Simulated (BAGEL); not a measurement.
**C3H4BCl (SMILES ClBC1C=C1): HF/cc-pVDZ (density fitting with qzvpp-jkfit)**

What is the vertical singlet–triplet gap of C3H4BCl at HF/cc-pVDZ (density fitting with qzvpp-jkfit)? 

The results are computed with BAGEL 1.2.2.

2 further runs of the same task are left out: 2 that didn't finish.

## 1. The system as given

The species is C3H4BCl (9 atoms), meant as a singlet with charge 0. As SMILES, `ClBC1C=C1`. The coordinates come from a GFN2-xTB relaxation. This is one conformer, not always the lowest.

Bond lengths: Cl1–B2 1.701 Å, B2–C3 1.540 Å, C3–C4 1.536 Å, C3–C5 1.535 Å, C4–C5 1.285 Å, B2–H6 1.174 Å, C3–H7 1.092 Å, C4–H8 1.060 Å, C5–H9 1.060 Å. Some angles: Cl1–B2–C3 119.7°, B2–C3–C4 120.6°, B2–C3–C5 121.0°, C4–C3–C5 49.4°, C3–C4–C5 65.2°, C3–C5–C4 65.3°, Cl1–B2–H6 118.4°, C3–B2–H6 122.0°, B2–C3–H7 118.1°, C4–C3–H7 114.9°.

## 2. The energy at HF/cc-pVDZ (density fitting with qzvpp-jkfit)

File job.json:

```json
{ "bagel" : [

{
  "title" : "molecule",
  "basis" : "cc-pvdz.json",
  "df_basis" : "qzvpp-jkfit",
  "angstrom" : "true",
  "geometry" : [
    { "atom" : "Cl", "xyz" : [    0.540070,    1.293370,   -2.535530 ] },
    { "atom" : "B", "xyz" : [   -0.156840,    0.945200,   -1.023000 ] },
    { "atom" : "C", "xyz" : [    0.367480,   -0.245270,   -0.198310 ] },
    { "atom" : "C", "xyz" : [   -0.566260,   -1.010190,    0.751790 ] },
    { "atom" : "C", "xyz" : [    0.283750,   -0.243440,    1.334630 ] },
    { "atom" : "H", "xyz" : [   -1.039200,    1.621410,   -0.646580 ] },
    { "atom" : "H", "xyz" : [    1.186080,   -0.836520,   -0.612910 ] },
    { "atom" : "H", "xyz" : [   -1.361990,   -1.710390,    0.743850 ] },
    { "atom" : "H", "xyz" : [    0.746910,    0.185840,    2.186060 ] }
  ]
},
{
  "title" : "hf"
},
{
  "title" : "print",
  "file" : "orbitals.molden",
  "orbitals" : "true"
}

]}
```

The basis set cc-pVDZ is read from a file made from the Basis Set Exchange's data (not shown).

Command:

```bash
$ BAGEL_NUM_THREADS=1 BAGEL job.json > job.out
```

Output:

```text
* using 1 threads per process

  ===============================================================
  ===============================================================

  *** Geometry ***

  { "atom" : "Cl", "xyz" : [      1.020584,      2.444115,     -4.791457 ] },
  { "atom" : "B", "xyz" : [     -0.296385,      1.786169,     -1.933190 ] },
  { "atom" : "C", "xyz" : [      0.694437,     -0.463493,     -0.374752 ] },
  { "atom" : "C", "xyz" : [     -1.070076,     -1.908982,      1.420677 ] },
  { "atom" : "C", "xyz" : [      0.536210,     -0.460035,      2.522085 ] },
  { "atom" : "H", "xyz" : [     -1.963803,      3.064021,     -1.221859 ] },
  { "atom" : "H", "xyz" : [      2.241366,     -1.580794,     -1.158232 ] },
  { "atom" : "H", "xyz" : [     -2.573788,     -3.232169,      1.405673 ] },
  { "atom" : "H", "xyz" : [      1.411455,      0.351187,      4.131055 ] },

  Number of auxiliary basis functions:      500

  Since a DF basis is specified, we compute 2- and 3-index integrals:
    o Being stored without compression. Storage requirement is 0.035 GB

  Number of basis functions:       94
  Number of electrons      :       44

    * METHOD: MOLECULE                             0.23

  *** RHF ***

  === Nuclear Repulsion ===
   170.2990758592

      * DIIS with orbital gradients will be used.

  === RHF iteration (cc-pvdz.json) ===
      0       -599.94953115          0.01151413           0.06
      1       -600.05322846          0.00499896           0.06
      2       -600.06617820          0.00137281           0.06
      3       -600.06766320          0.00019184           0.06
      4       -600.06770255          0.00007001           0.06
      5       -600.06770820          0.00002377           0.06
      6       -600.06770882          0.00000732           0.06
      7       -600.06770888          0.00000163           0.06
      8       -600.06770889          0.00000036           0.06
      9       -600.06770889          0.00000012           0.06
     10       -600.06770889          0.00000004           0.06
     11       -600.06770889          0.00000002           0.06
     12       -600.06770889          0.00000001           0.06
    * SCF iteration converged.

    * Permanent dipole moment:
           (    0.169865,     0.379085,    -0.764436) a.u.

    * METHOD: HF                                   0.94

    * METHOD: PRINT                                0.01

  ===============================================================
```

Run time: 1.4 s. Hardware: 1 thread of Arm Neoverse V2, shared host; peak memory 0.14 GiB.

## 3. The triplet, same level

File calc.json:

```json
{ "bagel" : [

{
  "title" : "molecule",
  "basis" : "cc-pvdz.json",
  "df_basis" : "qzvpp-jkfit",
  "angstrom" : true,
  "geometry" : [
    { "atom" : "Cl", "xyz" : [    0.540070,    1.293370,   -2.535530 ] },
    { "atom" : "B", "xyz" : [   -0.156840,    0.945200,   -1.023000 ] },
    { "atom" : "C", "xyz" : [    0.367480,   -0.245270,   -0.198310 ] },
    { "atom" : "C", "xyz" : [   -0.566260,   -1.010190,    0.751790 ] },
    { "atom" : "C", "xyz" : [    0.283750,   -0.243440,    1.334630 ] },
    { "atom" : "H", "xyz" : [   -1.039200,    1.621410,   -0.646580 ] },
    { "atom" : "H", "xyz" : [    1.186080,   -0.836520,   -0.612910 ] },
    { "atom" : "H", "xyz" : [   -1.361990,   -1.710390,    0.743850 ] },
    { "atom" : "H", "xyz" : [    0.746910,    0.185840,    2.186060 ] }
  ]
},
{ "title" : "uhf", "nopen" : 2 },
{ "title" : "print", "file" : "orbitals.molden", "orbitals" : true }

]}
```

The basis set cc-pVDZ is read from a file made from the Basis Set Exchange's data (not shown).

Command:

```bash
$ BAGEL_NUM_THREADS=1 BAGEL calc.json > calc.out
```

Output:

```text
* using 1 threads per process

  ===============================================================
  ===============================================================

  *** Geometry ***

  { "atom" : "Cl", "xyz" : [      1.020584,      2.444115,     -4.791457 ] },
  { "atom" : "B", "xyz" : [     -0.296385,      1.786169,     -1.933190 ] },
  { "atom" : "C", "xyz" : [      0.694437,     -0.463493,     -0.374752 ] },
  { "atom" : "C", "xyz" : [     -1.070076,     -1.908982,      1.420677 ] },
  { "atom" : "C", "xyz" : [      0.536210,     -0.460035,      2.522085 ] },
  { "atom" : "H", "xyz" : [     -1.963803,      3.064021,     -1.221859 ] },
  { "atom" : "H", "xyz" : [      2.241366,     -1.580794,     -1.158232 ] },
  { "atom" : "H", "xyz" : [     -2.573788,     -3.232169,      1.405673 ] },
  { "atom" : "H", "xyz" : [      1.411455,      0.351187,      4.131055 ] },

  Number of auxiliary basis functions:      500

  Since a DF basis is specified, we compute 2- and 3-index integrals:
    o Being stored without compression. Storage requirement is 0.035 GB

  Number of basis functions:       94
  Number of electrons      :       44

    * METHOD: MOLECULE                             0.23

  *** Open-shell HF ***

  === Nuclear Repulsion ===
   170.2990758592

      * DIIS with orbital gradients will be used.

  === UHF iteration (cc-pvdz.json) ===
      0       -599.77130855          0.02090883           0.12
      1       -599.87983884          0.00913532           0.13
      2       -599.89758642          0.00540511           0.13
      3       -599.90639459          0.00261411           0.13
      4       -599.91358505          0.00209661           0.12
      5       -599.92219074          0.00228025           0.13
      6       -599.92994897          0.00214258           0.13
      7       -599.94485214          0.00091559           0.13
      8       -599.94727870          0.00065459           0.13
      9       -599.94842865          0.00028361           0.13
     10       -599.94849957          0.00023051           0.13
     11       -599.94847690          0.00030681           0.12
     12       -599.94853414          0.00004003           0.12
     13       -599.94853630          0.00002200           0.12
     14       -599.94853707          0.00001228           0.13
     15       -599.94853741          0.00000641           0.13
     16       -599.94853751          0.00000298           0.12
     17       -599.94853752          0.00000164           0.12
     18       -599.94853752          0.00000102           0.13
     19       -599.94853753          0.00000056           0.12
     20       -599.94853753          0.00000031           0.13
     21       -599.94853753          0.00000017           0.13
     22       -599.94853753          0.00000010           0.13
     23       -599.94853753          0.00000006           0.13
     24       -599.94853753          0.00000003           0.12
     25       -599.94853753          0.00000002           0.13
     26       -599.94853753          0.00000001           0.13
    * SCF iteration converged.

    * S^2 (UHF) is 2.0293

    * Permanent dipole moment:
           (    0.097829,     0.366973,    -0.640526) a.u.

    * METHOD: UHF                                  3.54

    * METHOD: PRINT                                0.01

  ===============================================================
```

It took 4.2 s on 1 thread of Arm Neoverse V2, shared host; peak memory 0.14 GiB.

## 4. Results

At HF/cc-pVDZ (density fitting with qzvpp-jkfit):

| quantity | value |
| --- | --- |
| singlet: total energy | -600.06771 Eh |
| singlet: dipole moment | 2.21 D |
| singlet: HOMO energy | -9.92 eV |
| singlet: LUMO energy | 2.61 eV |
| singlet: HOMO–LUMO gap | 12.53 eV |
| triplet: total energy | -599.94854 Eh |
| triplet: dipole moment | 1.89 D |
| triplet: ⟨S²⟩ | 2.029 |
| vertical energy of the triplet above the singlet | 3.243 eV |

**Reading.** At this shape the triplet lies 3.24 eV (75 kcal/mol) above the singlet.
